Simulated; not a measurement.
# Cl2GaH2N: molecular dynamics

Aim: follow the molecule's vibrations and see whether its bonds hold. The start is relaxed first. Runs: 150 steps of 0.5 fs at constant energy, with velocities drawn for 700 K; 150 steps of 1 fs under a Langevin thermostat, set from 300 K to 600 K by a schedule.

Program: an electronic-structure code. Level of theory: RHF/def2-SVP. These are calculated values, not measurements.

## (1) Starting point

Bond lengths: Ga1–N2 1.930 Å, N2–H3 1.060 Å, N2–H4 1.060 Å, Ga1–Cl5 2.240 Å, Ga1–Cl6 2.240 Å. Angles: Ga1–N2–H3 120.0°, Ga1–N2–H4 120.0°, H3–N2–H4 120.0°, N2–Ga1–Cl5 120.0°, N2–Ga1–Cl6 120.0°, Cl5–Ga1–Cl6 120.0°.

Coordinates:

```xyz
6

Ga    0.0000    0.0000    0.0000
N     0.0000    0.0000    1.9300
H    -0.8770   -0.2713    2.4600
H     0.8770    0.2713    2.4600
Cl    1.9398    0.0000   -1.1200
Cl   -1.9398    0.0000   -1.1200
```

## (2) Relaxing the start

input.yaml reads:

```yaml
crystal:
  periodic: [false, false, false]
  atoms:
    - { symbol: Ga, position_ang: [0.0, 0.0, 0.0] }
    - { symbol: "N", position_ang: [0.0, 0.0, 1.93] }
    - { symbol: H, position_ang: [-0.877, -0.2713, 2.46] }
    - { symbol: H, position_ang: [0.877, 0.2713, 2.46] }
    - { symbol: Cl, position_ang: [1.9398, 0.0, -1.12] }
    - { symbol: Cl, position_ang: [-1.9398, 0.0, -1.12] }
basis:
  gaussian: { orbitals: def2-SVP }
hamiltonian:
  xc: hf
relax:
  f_tol: 0.02
  max_steps: 40
output:
  orbitals: {}
```

Command:

```console
dft run input.yaml --threads 1 --pin off --max-ram 2048MiB --backend cpu --events-out ev --progress --plain --runs-dir out
```

The log of the run (excerpt; [...] marks lines left out):

```text
Warning: RAYON_NUM_THREADS=1 ignored (pool sized by the plan → 1); use --threads N
[...]
Functional definition: HF
[...]
935 factors; integrals over basis functions are off by at most 2.8e-4 eV
[...]
mean field -78842.51171250 eV, -2897.4088640604 hartree, gradient 6.0e-5 eV, S^2 0.000000; 0 other end points of the search recorded, 0 dependent functions left out
[...]
reference -78842.51171250 eV, -2897.4088640604 hartree; 37, 37 occupied and 55, 55 virtual orbitals, 935 factors
relax step   1: F+E_penalty+E_count = -78842.51171250 eV  Δ(F+E_penalty+E_count) = +0.000e0 eV  max|allowed force component| = 2.380e0 eV/Å  Δτ_max = 0.0000 Å  (38 SCF iters, accepted)
[...]
relax step   6: F+E_penalty+E_count = -78843.12738279 eV  Δ(F+E_penalty+E_count) = -1.179e-3 eV  max|allowed force component| = 2.933e-2 eV/Å  Δτ_max = 0.0099 Å  (28 SCF iters, accepted)
[...]
relax step   7: F+E_penalty+E_count = -78843.12752626 eV  Δ(F+E_penalty+E_count) = -1.435e-4 eV  max|allowed force component| = 1.474e-3 eV/Å  Δτ_max = 0.0075 Å  (27 SCF iters, accepted)
935 factors; integrals over basis functions are off by at most 4.6e-4 eV
[...]
mean field -78843.12752626 eV, -2897.4314947986 hartree, gradient 2.3e-5 eV, S^2 0.000000; 1 other end points of the search recorded, 0 dependent functions left out
[...]
reference -78843.12752626 eV, -2897.4314947986 hartree; 37, 37 occupied and 55, 55 virtual orbitals, 935 factors
Total energy: -78843.12752626 eV, -2897.4314947986 hartree
Atom 0 at    -0.000000     0.000000     0.051738 Å, force    -0.000000    -0.000000    -0.000170 eV/Å
Atom 1 at     0.000000    -0.000000     1.843654 Å, force    -0.000000     0.000000    -0.000285 eV/Å
Atom 2 at    -0.829772    -0.044689     2.401023 Å, force    -0.000349     0.000026    -0.001247 eV/Å
Atom 3 at     0.829772     0.044689     2.401023 Å, force     0.000349    -0.000026    -0.001247 eV/Å
Atom 4 at     1.839522     0.098864    -1.043719 Å, force    -0.000392     0.000000     0.001474 eV/Å
Atom 5 at    -1.839522    -0.098864    -1.043719 Å, force     0.000392    -0.000000     0.001474 eV/Å
Dipole moment:     0.000000    -0.000000     0.588245 e Å
```

It took 17 s on 1 thread of Arm Neoverse V2, shared host; peak memory 0.19 GiB.

Relaxation path:

```csv
step,energy from step 1 (eV),largest force component (eV/Å)
1,0.0000,2.3805
2,-0.5584,1.1990
3,-0.6039,0.5155
4x,-0.5996,1.3371
5,-0.6145,0.1026
6,-0.6157,0.0293
7,-0.6158,0.0015
```

Step 1 is the start. 1 step was tried and not accepted (marked x).

After: Bond lengths: Ga1–N2 1.792 Å, N2–H3 1.001 Å, N2–H4 1.001 Å, Ga1–Cl5 2.143 Å, Ga1–Cl6 2.143 Å. Angles: Ga1–N2–H3 123.9°, Ga1–N2–H4 123.9°, H3–N2–H4 112.3°, N2–Ga1–Cl5 120.7°, N2–Ga1–Cl6 120.7°, Cl5–Ga1–Cl6 118.5°.

## (3) Run 1

150 steps of 0.5 fs at constant energy, with velocities drawn for 700 K, from the relaxed start. H is given a mass of 2.014 u.

input.yaml reads:

```yaml
crystal:
  periodic: [false, false, false]
  atoms:
    - { symbol: Ga, position_ang: [0.0, 0.0, 0.051738] }
    - { symbol: "N", position_ang: [0.0, 0.0, 1.843654] }
    - { symbol: H, position_ang: [-0.829772, -0.044689, 2.401023] }
    - { symbol: H, position_ang: [0.829772, 0.044689, 2.401023] }
    - { symbol: Cl, position_ang: [1.839522, 0.098864, -1.043719] }
    - { symbol: Cl, position_ang: [-1.839522, -0.098864, -1.043719] }
basis:
  gaussian: { orbitals: def2-SVP }
hamiltonian:
  xc: hf
md:
  timestep: 0.5
  n_steps: 150
  ensemble: nve
  temperature: 700.0
  initial_velocities: maxwell_boltzmann
  seed: 30910
  masses: [{ species: H, mass: 2.014 }]
```

Command:

```console
dft run input.yaml --threads 1 --pin off --max-ram 2048MiB --backend cpu --events-out ev --progress --plain --runs-dir out
```

The log of the run (excerpt; [...] marks lines left out):

```text
Warning: RAYON_NUM_THREADS=1 ignored (pool sized by the plan → 1); use --threads N
[...]
Functional definition: HF
[...]
938 factors; integrals over basis functions are off by at most 3.1e-4 eV
[...]
mean field -78843.12758273 eV, -2897.4314968738 hartree, gradient 1.7e-5 eV, S^2 0.000000; 0 other end points of the search recorded, 0 dependent functions left out
[...]
reference -78843.12758273 eV, -2897.4314968738 hartree; 37, 37 occupied and 55, 55 virtual orbitals, 938 factors
md step     0: t =     0.00 fs  T =   700.0 K  F+E_penalty+E_count = -78843.12758273 eV  E_kin = 0.361928 eV  conserved = -78842.76565473 eV  (35 SCF iters)
[...]
md step    19: t =     9.50 fs  T =   220.7 K  F+E_penalty+E_count = -78842.87762201 eV  E_kin = 0.114087 eV  conserved = -78842.76353486 eV  (28 SCF iters)
[...]
md step    38: t =    19.00 fs  T =   455.8 K  F+E_penalty+E_count = -78843.00118432 eV  E_kin = 0.235678 eV  conserved = -78842.76550677 eV  (28 SCF iters)
[...]
md step    57: t =    28.50 fs  T =   354.4 K  F+E_penalty+E_count = -78842.94729523 eV  E_kin = 0.183248 eV  conserved = -78842.76404741 eV  (28 SCF iters)
[...]
md step    74: t =    37.00 fs  T =   287.6 K  F+E_penalty+E_count = -78842.91401179 eV  E_kin = 0.148691 eV  conserved = -78842.76532124 eV  (27 SCF iters)
md step    75: t =    37.50 fs  T =   253.5 K  F+E_penalty+E_count = -78842.89603976 eV  E_kin = 0.131059 eV  conserved = -78842.76498071 eV  (27 SCF iters)
```

## (4) The output, continued: dynamics from the start

The log, continued (excerpt; [...] marks lines left out):

```text
md step    76: t =    38.00 fs  T =   208.1 K  F+E_penalty+E_count = -78842.87216104 eV  E_kin = 0.107577 eV  conserved = -78842.76458439 eV  (27 SCF iters)
[...]
md step    94: t =    47.00 fs  T =   306.0 K  F+E_penalty+E_count = -78842.92275067 eV  E_kin = 0.158218 eV  conserved = -78842.76453235 eV  (28 SCF iters)
[...]
md step   112: t =    56.00 fs  T =   327.5 K  F+E_penalty+E_count = -78842.93452926 eV  E_kin = 0.169314 eV  conserved = -78842.76521528 eV  (28 SCF iters)
[...]
md step   130: t =    65.00 fs  T =   180.9 K  F+E_penalty+E_count = -78842.85758634 eV  E_kin = 0.093529 eV  conserved = -78842.76405763 eV  (28 SCF iters)
[...]
md step   148: t =    74.00 fs  T =   426.9 K  F+E_penalty+E_count = -78842.98591367 eV  E_kin = 0.220733 eV  conserved = -78842.76518063 eV  (28 SCF iters)
[...]
md step   149: t =    74.50 fs  T =   387.3 K  F+E_penalty+E_count = -78842.96504951 eV  E_kin = 0.200226 eV  conserved = -78842.76482349 eV  (27 SCF iters)
[...]
md step   150: t =    75.00 fs  T =   340.7 K  F+E_penalty+E_count = -78842.94059103 eV  E_kin = 0.176137 eV  conserved = -78842.76445370 eV  (37 SCF iters)
Total energy: -78842.94059103 eV, -2897.4246250557 hartree
Atom 0 at     0.034938     0.061708     0.042561 Å, force    -0.632885    -0.396425    -1.174486 eV/Å
Atom 1 at    -0.141468    -0.085286     1.781655 Å, force     0.677439     0.055552     2.628387 eV/Å
Atom 2 at    -1.028362    -0.220979     2.298243 Å, force     1.491325     0.275070    -0.746000 eV/Å
Atom 3 at     0.707301    -0.003422     2.372663 Å, force    -1.650177    -0.217617    -0.504813 eV/Å
Atom 4 at     1.860819     0.061662    -1.062907 Å, force     0.048896     0.150074     0.054460 eV/Å
Atom 5 at    -1.855398    -0.136582    -0.974534 Å, force     0.065402     0.133346    -0.257549 eV/Å
Dipole moment:     0.119683     0.103137     0.600004 e Å
```

It took 4.6 min on 1 thread of Arm Neoverse V2, shared host; peak memory 0.18 GiB.

## (5) Frames and traces

The trajectory, every 8 steps (energies from step 0):

```csv
time (fs),T (K),potential energy change (meV/atom),total energy change (meV/atom)
0.0,700,0.0,0.00
4.0,426,23.9,0.27
8.0,361,29.4,0.17
12.0,386,27.0,0.02
16.0,197,43.6,0.30
20.0,409,25.2,0.12
24.0,578,10.5,0.01
28.0,343,31.1,0.29
32.0,361,29.3,0.08
36.0,288,35.5,0.04
40.0,123,50.1,0.30
44.0,332,31.8,0.09
48.0,404,25.6,0.05
52.0,217,41.9,0.29
56.0,327,32.2,0.07
60.0,265,37.6,0.10
64.0,143,48.3,0.29
68.0,378,27.8,0.05
72.0,374,28.2,0.12
75.0,341,31.2,0.20
```

time (fs), T (K) and a bar:
```
      0.0        700 ##############################
      3.5        421 ###############
      6.5        523 #####################
     10.0        236 ######
     13.0        351 ############
     16.5        237 ######
     19.5        443 ################
     23.0        473 ##################
     26.0        487 ###################
     29.5        419 ###############
     32.5        283 ########
     36.0        288 ########
     39.0        129 
     42.5        356 ############
     45.5        223 #####
     49.0        425 ################
     52.0        217 #####
     55.5        358 ############
     58.5        161 ##
     62.0        263 #######
     65.0        181 ###
     68.5        352 ############
     71.5        320 ##########
     75.0        341 ###########
```

## (6) Snapshots as a file

Positions (Å) and forces (eV/Å):

```xyz
6
time_fs=9.5 T=221 dE=0.2500
Ga    0.021    0.025    0.031   -1.090   -0.260    2.013
N    -0.068   -0.022    1.896   -0.117    0.294   -3.866
H    -0.804   -0.102    2.518   -2.005   -0.136    0.658
H     0.739   -0.057    2.404    2.670   -0.034    1.329
Cl    1.838    0.084   -1.047    0.352    0.062   -0.122
Cl   -1.850   -0.116   -1.027    0.190    0.074   -0.011
6
time_fs=19.0 T=456 dE=0.1264
Ga    0.031    0.047    0.031   -1.226   -0.426    1.643
N    -0.098   -0.040    1.882    0.401    0.196   -1.858
H    -0.924   -0.152    2.437    0.040    0.005   -0.174
H     0.750   -0.138    2.390    0.183   -0.010    0.526
Cl    1.845    0.070   -1.054    0.333    0.098   -0.111
Cl   -1.857   -0.131   -1.010    0.268    0.137   -0.026
6
time_fs=28.0 T=343 dE=0.1864
Ga    0.026    0.063    0.048   -0.210   -0.382   -1.229
N    -0.089   -0.050    1.796    0.222   -0.621    3.378
H    -1.017   -0.195    2.248    1.691    0.263   -0.651
H     0.710   -0.206    2.469   -1.869    0.430   -1.506
Cl    1.859    0.059   -1.062   -0.048    0.132    0.044
Cl   -1.857   -0.142   -0.995    0.215    0.178   -0.036
6
time_fs=37.5 T=253 dE=0.2315
Ga    0.019    0.076    0.054    0.761   -0.313   -2.539
N    -0.079   -0.065    1.767   -0.234   -0.443    3.235
H    -1.032   -0.222    2.070    0.505    0.081    0.331
H     0.595   -0.230    2.522   -0.719    0.317   -1.095
Cl    1.872    0.051   -1.070   -0.355    0.170    0.167
Cl   -1.853   -0.149   -0.980    0.041    0.189   -0.100
6
time_fs=47.0 T=306 dE=0.2048
Ga    0.020    0.084    0.035    0.702   -0.578    0.510
N    -0.107   -0.086    1.835    0.611    0.750   -2.692
H    -1.020   -0.247    2.099   -1.942   -0.380    1.142
H     0.555   -0.213    2.533    1.155   -0.151    1.097
Cl    1.876    0.047   -1.073   -0.349    0.189    0.185
Cl   -1.847   -0.152   -0.968   -0.176    0.172   -0.242
6
time_fs=56.0 T=327 dE=0.1931
Ga    0.029    0.085    0.019   -0.092   -0.746    1.945
N    -0.145   -0.096    1.868   -0.686    0.331   -2.224
H    -1.027   -0.281    2.305   -0.208    0.074   -0.292
H     0.562   -0.178    2.531    1.363   -0.013    0.798
Cl    1.873    0.048   -1.073   -0.147    0.190    0.140
Cl   -1.846   -0.151   -0.961   -0.229    0.164   -0.367
6
time_fs=65.5 T=225 dE=0.2468
Ga    0.036    0.078    0.023   -0.798   -0.677    1.282
N    -0.172   -0.097    1.839    0.338   -0.121    1.315
H    -1.034   -0.278    2.413    1.649    0.452   -1.598
H     0.659   -0.098    2.449   -1.120    0.014   -0.702
Cl    1.867    0.052   -1.069    0.039    0.175    0.091
Cl   -1.849   -0.146   -0.963   -0.107    0.157   -0.388
6
time_fs=75.0 T=341 dE=0.1870
Ga    0.035    0.062    0.043   -0.633   -0.396   -1.175
N    -0.141   -0.085    1.782    0.677    0.056    2.628
H    -1.028   -0.221    2.298    1.491    0.275   -0.746
H     0.707   -0.003    2.373   -1.650   -0.218   -0.505
Cl    1.861    0.062   -1.063    0.049    0.150    0.054
Cl   -1.855   -0.137   -0.975    0.065    0.133   -0.258
```

Reading of run 1. The temperature starts at 700 K and averages 283 K in the second half, where it ranges from 114 to 449 K. About half is expected from a start at a minimum: kinetic energy passes into potential energy until both shares match. The total energy strays from its start by at most 0.35 meV/atom, 1.2 % of the mean kinetic energy, so a step of 0.5 fs is short enough over this time. No bond forms or breaks.

(Part 1 of 2 ends here.)
